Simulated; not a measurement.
**Si64C63 defect cell: relaxing the atoms**

Computed with an electronic-structure code (DFT PBE, scalar-relativistic, plane waves, PAW, unless a step's input says otherwise).

### 1 The starting structure

The structure is monoclinic, space group Cm (No. 8). Conventional cell: a = 21.332 Å, b = 12.316 Å, c = 10.080 Å, α = 90.00°, β = 90.00°, γ = 90.00°. Si (site symmetry m) has 3 C at 1.89 to 2.02 Å as nearest neighbours. Around Si (site symmetry 1) lie 3 C at 1.89 to 2.01 Å. Si (site symmetry m) has 3 C at 1.89 to 2.01 Å as nearest neighbours. C (site symmetry 1) has 4 Si at 1.88 to 1.90 Å as nearest neighbours. C (site symmetry m) has 4 Si at 1.88 to 2.01 Å as nearest neighbours. C (site symmetry 1) is surrounded by 4 Si at 1.89 Å. Around C (site symmetry 1) lie 4 Si at 1.89 to 2.01 Å.

Coordinates:

```cif
data_structure
_symmetry_space_group_name_H-M 'Cm'
_symmetry_Int_Tables_number 8
_cell_length_a 21.3319
_cell_length_b 12.3160
_cell_length_c 10.0800
_cell_angle_alpha 90.000
_cell_angle_beta 90.000
_cell_angle_gamma 90.000
_cell_volume 2648.26
loop_
_atom_site_label
_atom_site_type_symbol
_atom_site_symmetry_multiplicity
_atom_site_Wyckoff_symbol
_atom_site_fract_x
_atom_site_fract_y
_atom_site_fract_z
_atom_site_occupancy
Si1 Si 2 a 0.42072 0.50000 0.55004 1
Si2 Si 4 b 0.04167 0.88718 0.56220 1
Si3 Si 2 a 0.49595 0.50000 0.32426 1
C1 C 4 b 0.95833 0.87500 0.25020 1
C2 C 2 a 0.58333 0.50000 0.25020 1
C3 C 4 b 0.87500 0.12500 0.49950 1
C4 C 4 b 0.62500 0.37500 0.49950 1
C5 C 4 b 0.00000 0.75000 0.49950 1
C6 C 2 a 0.41667 0.50000 0.75020 1
C7 C 4 b 0.04167 0.87500 0.75020 1
Si4 Si 2 a 0.50000 0.50000 0.81210 1
Si5 Si 4 b 0.91667 0.75000 0.56220 1
Si6 Si 2 a 0.66667 0.50000 0.56220 1
Si7 Si 4 b 0.87500 0.12500 0.31210 1
Si8 Si 4 b 0.62500 0.37500 0.31210 1
Si9 Si 4 b 0.00000 0.75000 0.31210 1
C8 C 2 a 0.33333 0.50000 0.25020 1
C9 C 4 b 0.08333 0.75000 0.25020 1
C10 C 4 b 0.91667 0.75000 0.75020 1
C11 C 2 a 0.66667 0.50000 0.75020 1
Si10 Si 4 b 0.87500 0.12500 0.81210 1
Si11 Si 4 b 0.62500 0.37500 0.81210 1
Si12 Si 4 b 0.00000 0.75000 0.81210 1
Si13 Si 4 b 0.29167 0.62500 0.56220 1
Si14 Si 4 b 0.16667 0.75000 0.56220 1
Si15 Si 4 b 0.04167 0.62500 0.56220 1
Si16 Si 4 b 0.95833 0.87500 0.06220 1
Si17 Si 2 a 0.58333 0.50000 0.06220 1
C12 C 2 a 0.50000 0.50000 0.99950 1
C13 C 4 b 0.95833 0.62500 0.25020 1
C14 C 4 b 0.83333 0.75000 0.25020 1
C15 C 4 b 0.70833 0.62500 0.25020 1
C16 C 2 a 0.25000 0.50000 0.49950 1
C17 C 4 b 0.12500 0.62500 0.49950 1
C18 C 4 b 0.87500 0.62500 0.49950 1
C19 C 2 a 0.75000 0.50000 0.49950 1
C20 C 4 b 0.29167 0.62500 0.75020 1
C21 C 4 b 0.16667 0.75000 0.75020 1
C22 C 4 b 0.04167 0.62500 0.75020 1
Si18 Si 2 a 0.25000 0.50000 0.31210 1
Si19 Si 4 b 0.12500 0.62500 0.31210 1
Si20 Si 4 b 0.87500 0.62500 0.31210 1
Si21 Si 2 a 0.75000 0.50000 0.31210 1
Si22 Si 2 a 0.33333 0.50000 0.06220 1
Si23 Si 4 b 0.08333 0.75000 0.06220 1
C23 C 4 b 0.87500 0.12500 0.99950 1
C24 C 4 b 0.62500 0.37500 0.99950 1
C25 C 4 b 0.00000 0.75000 0.99950 1
C26 C 4 b 0.75000 0.25000 0.49950 1
C27 C 2 a 0.00000 0.50000 0.49950 1
Si24 Si 2 a 0.25000 0.50000 0.81210 1
Si25 Si 4 b 0.12500 0.62500 0.81210 1
Si26 Si 4 b 0.87500 0.62500 0.81210 1
Si27 Si 2 a 0.75000 0.50000 0.81210 1
Si28 Si 2 a 0.91667 0.50000 0.56220 1
Si29 Si 4 b 0.79167 0.62500 0.56220 1
Si30 Si 4 b 0.75000 0.25000 0.31210 1
Si31 Si 2 a 0.00000 0.50000 0.31210 1
Si32 Si 4 b 0.95833 0.62500 0.06220 1
Si33 Si 4 b 0.83333 0.75000 0.06220 1
Si34 Si 4 b 0.70833 0.62500 0.06220 1
C28 C 4 b 0.20833 0.62500 0.25020 1
C29 C 2 a 0.08333 0.50000 0.25020 1
C30 C 2 a 0.91667 0.50000 0.75020 1
C31 C 4 b 0.79167 0.62500 0.75020 1
Si35 Si 4 b 0.75000 0.25000 0.81210 1
Si36 Si 2 a 0.00000 0.50000 0.81210 1
Si37 Si 2 a 0.16667 0.50000 0.56220 1
C32 C 2 a 0.25000 0.50000 0.99950 1
C33 C 4 b 0.12500 0.62500 0.99950 1
C34 C 4 b 0.87500 0.62500 0.99950 1
C35 C 2 a 0.75000 0.50000 0.99950 1
C36 C 2 a 0.83333 0.50000 0.25020 1
C37 C 2 a 0.16667 0.50000 0.75020 1
Si38 Si 4 b 0.20833 0.62500 0.06220 1
Si39 Si 2 a 0.08333 0.50000 0.06220 1
C38 C 4 b 0.75000 0.25000 0.99950 1
C39 C 2 a 0.00000 0.50000 0.99950 1
Si40 Si 2 a 0.83333 0.50000 0.06220 1
```

### 2 Relaxing the atoms: Si64C63 defect cell, no spin

File input.yaml:

```yaml
crystal:
  lattice:
    - [12.316, 0.0, 0.0]
    - [-6.158, 10.66596887, 0.0]
    - [0.0, 0.0, 10.08]
  atoms:
    - { symbol: Si, position: [0.079281112, 0.158562234, 0.4499615166] }
    - { symbol: Si, position: [0.071154051, 0.91666667, 0.4378] }
    - { symbol: Si, position: [0.845512609, 0.91666667, 0.4378] }
    - { symbol: Si, position: [0.004052218, 0.008104436, 0.6757384834] }
    - { symbol: C, position: [0.16666667, 0.08333333, 0.7498] }
    - { symbol: C, position: [0.91666667, 0.08333333, 0.7498] }
    - { symbol: C, position: [0.91666667, 0.83333333, 0.7498] }
    - { symbol: C, position: [0.0, 0.25, 0.5005] }
    - { symbol: C, position: [0.0, 0.75, 0.5005] }
    - { symbol: C, position: [0.25, 0.0, 0.5005] }
    - { symbol: C, position: [0.25, 0.25, 0.5005] }
    - { symbol: C, position: [0.75, 0.0, 0.5005] }
    - { symbol: C, position: [0.75, 0.75, 0.5005] }
    - { symbol: C, position: [0.08333333, 0.16666667, 0.2498] }
    - { symbol: C, position: [0.08333333, 0.91666667, 0.2498] }
    - { symbol: C, position: [0.83333333, 0.91666667, 0.2498] }
    - { symbol: Si, position: [0.0, 0.0, 0.1879] }
    - { symbol: Si, position: [0.33333333, 0.16666667, 0.4378] }
    - { symbol: Si, position: [0.83333333, 0.16666667, 0.4378] }
    - { symbol: Si, position: [0.83333333, 0.66666667, 0.4378] }
    - { symbol: Si, position: [0.0, 0.25, 0.6879] }
    - { symbol: Si, position: [0.0, 0.75, 0.6879] }
    - { symbol: Si, position: [0.25, 0.0, 0.6879] }
    - { symbol: Si, position: [0.25, 0.25, 0.6879] }
    - { symbol: Si, position: [0.75, 0.0, 0.6879] }
    - { symbol: Si, position: [0.75, 0.75, 0.6879] }
    - { symbol: C, position: [0.16666667, 0.33333333, 0.7498] }
    - { symbol: C, position: [0.16666667, 0.83333333, 0.7498] }
    - { symbol: C, position: [0.66666667, 0.83333333, 0.7498] }
    - { symbol: C, position: [0.33333333, 0.16666667, 0.2498] }
    - { symbol: C, position: [0.83333333, 0.16666667, 0.2498] }
    - { symbol: C, position: [0.83333333, 0.66666667, 0.2498] }
    - { symbol: Si, position: [0.0, 0.25, 0.1879] }
    - { symbol: Si, position: [0.0, 0.75, 0.1879] }
    - { symbol: Si, position: [0.25, 0.0, 0.1879] }
    - { symbol: Si, position: [0.25, 0.25, 0.1879] }
    - { symbol: Si, position: [0.75, 0.0, 0.1879] }
    - { symbol: Si, position: [0.75, 0.75, 0.1879] }
    - { symbol: Si, position: [0.08333333, 0.41666667, 0.4378] }
    - { symbol: Si, position: [0.08333333, 0.66666667, 0.4378] }
    - { symbol: Si, position: [0.33333333, 0.41666667, 0.4378] }
    - { symbol: Si, position: [0.33333333, 0.91666667, 0.4378] }
    - { symbol: Si, position: [0.58333333, 0.66666667, 0.4378] }
    - { symbol: Si, position: [0.58333333, 0.91666667, 0.4378] }
    - { symbol: Si, position: [0.16666667, 0.08333333, 0.9378] }
    - { symbol: Si, position: [0.91666667, 0.08333333, 0.9378] }
    - { symbol: Si, position: [0.91666667, 0.83333333, 0.9378] }
    - { symbol: C, position: [0.0, 0.0, 0.0005] }
    - { symbol: C, position: [0.41666667, 0.08333333, 0.7498] }
    - { symbol: C, position: [0.41666667, 0.33333333, 0.7498] }
    - { symbol: C, position: [0.66666667, 0.08333333, 0.7498] }
    - { symbol: C, position: [0.66666667, 0.58333333, 0.7498] }
    - { symbol: C, position: [0.91666667, 0.33333333, 0.7498] }
    - { symbol: C, position: [0.91666667, 0.58333333, 0.7498] }
    - { symbol: C, position: [0.25, 0.5, 0.5005] }
    - { symbol: C, position: [0.25, 0.75, 0.5005] }
    - { symbol: C, position: [0.5, 0.25, 0.5005] }
    - { symbol: C, position: [0.5, 0.75, 0.5005] }
    - { symbol: C, position: [0.75, 0.25, 0.5005] }
    - { symbol: C, position: [0.75, 0.5, 0.5005] }
    - { symbol: C, position: [0.08333333, 0.41666667, 0.2498] }
    - { symbol: C, position: [0.08333333, 0.66666667, 0.2498] }
    - { symbol: C, position: [0.33333333, 0.41666667, 0.2498] }
    - { symbol: C, position: [0.33333333, 0.91666667, 0.2498] }
    - { symbol: C, position: [0.58333333, 0.66666667, 0.2498] }
    - { symbol: C, position: [0.58333333, 0.91666667, 0.2498] }
    - { symbol: Si, position: [0.25, 0.5, 0.6879] }
    - { symbol: Si, position: [0.25, 0.75, 0.6879] }
    - { symbol: Si, position: [0.5, 0.25, 0.6879] }
    - { symbol: Si, position: [0.5, 0.75, 0.6879] }
    - { symbol: Si, position: [0.75, 0.25, 0.6879] }
    - { symbol: Si, position: [0.75, 0.5, 0.6879] }
    - { symbol: Si, position: [0.16666667, 0.33333333, 0.9378] }
    - { symbol: Si, position: [0.16666667, 0.83333333, 0.9378] }
    - { symbol: Si, position: [0.66666667, 0.83333333, 0.9378] }
    - { symbol: C, position: [0.0, 0.25, 0.0005] }
    - { symbol: C, position: [0.0, 0.75, 0.0005] }
    - { symbol: C, position: [0.25, 0.0, 0.0005] }
    - { symbol: C, position: [0.25, 0.25, 0.0005] }
    - { symbol: C, position: [0.75, 0.0, 0.0005] }
    - { symbol: C, position: [0.75, 0.75, 0.0005] }
    - { symbol: C, position: [0.0, 0.5, 0.5005] }
    - { symbol: C, position: [0.5, 0.0, 0.5005] }
    - { symbol: C, position: [0.5, 0.5, 0.5005] }
    - { symbol: Si, position: [0.25, 0.5, 0.1879] }
    - { symbol: Si, position: [0.25, 0.75, 0.1879] }
    - { symbol: Si, position: [0.5, 0.25, 0.1879] }
    - { symbol: Si, position: [0.5, 0.75, 0.1879] }
    - { symbol: Si, position: [0.75, 0.25, 0.1879] }
    - { symbol: Si, position: [0.75, 0.5, 0.1879] }
    - { symbol: Si, position: [0.58333333, 0.16666667, 0.4378] }
    - { symbol: Si, position: [0.58333333, 0.41666667, 0.4378] }
    - { symbol: Si, position: [0.83333333, 0.41666667, 0.4378] }
    - { symbol: Si, position: [0.0, 0.5, 0.6879] }
    - { symbol: Si, position: [0.5, 0.0, 0.6879] }
    - { symbol: Si, position: [0.5, 0.5, 0.6879] }
    - { symbol: Si, position: [0.41666667, 0.08333333, 0.9378] }
    - { symbol: Si, position: [0.41666667, 0.33333333, 0.9378] }
    - { symbol: Si, position: [0.66666667, 0.08333333, 0.9378] }
    - { symbol: Si, position: [0.66666667, 0.58333333, 0.9378] }
    - { symbol: Si, position: [0.91666667, 0.33333333, 0.9378] }
    - { symbol: Si, position: [0.91666667, 0.58333333, 0.9378] }
    - { symbol: C, position: [0.16666667, 0.58333333, 0.7498] }
    - { symbol: C, position: [0.41666667, 0.58333333, 0.7498] }
    - { symbol: C, position: [0.41666667, 0.83333333, 0.7498] }
    - { symbol: C, position: [0.58333333, 0.16666667, 0.2498] }
    - { symbol: C, position: [0.58333333, 0.41666667, 0.2498] }
    - { symbol: C, position: [0.83333333, 0.41666667, 0.2498] }
    - { symbol: Si, position: [0.0, 0.5, 0.1879] }
    - { symbol: Si, position: [0.5, 0.0, 0.1879] }
    - { symbol: Si, position: [0.5, 0.5, 0.1879] }
    - { symbol: Si, position: [0.33333333, 0.66666667, 0.4378] }
    - { symbol: C, position: [0.25, 0.5, 0.0005] }
    - { symbol: C, position: [0.25, 0.75, 0.0005] }
    - { symbol: C, position: [0.5, 0.25, 0.0005] }
    - { symbol: C, position: [0.5, 0.75, 0.0005] }
    - { symbol: C, position: [0.75, 0.25, 0.0005] }
    - { symbol: C, position: [0.75, 0.5, 0.0005] }
    - { symbol: C, position: [0.66666667, 0.33333333, 0.7498] }
    - { symbol: C, position: [0.33333333, 0.66666667, 0.2498] }
    - { symbol: Si, position: [0.16666667, 0.58333333, 0.9378] }
    - { symbol: Si, position: [0.41666667, 0.58333333, 0.9378] }
    - { symbol: Si, position: [0.41666667, 0.83333333, 0.9378] }
    - { symbol: C, position: [0.0, 0.5, 0.0005] }
    - { symbol: C, position: [0.5, 0.0, 0.0005] }
    - { symbol: C, position: [0.5, 0.5, 0.0005] }
    - { symbol: Si, position: [0.66666667, 0.33333333, 0.9378] }
scf:
  occupations: { method: fixed }
output:
  forces: true
  stress: false
  eigenvalues: true
  efg: {}
kpoints:
  mp_grid: { grid: [1, 1, 1] }
hamiltonian:
  xc: pbe
relax:
  f_tol: 0.02
  max_steps: 60
```

Run with:

```
> dft run input.yaml --threads 8 --pin off --max-ram 18432MiB --backend cpu --events-out ev --progress --plain --runs-dir out
```

Q: Estimate wall time and peak memory on 8 threads of Intel Xeon 6975P-C (Granite Rapids), shared host.

About 25 s, with a peak of 1.9 GiB.
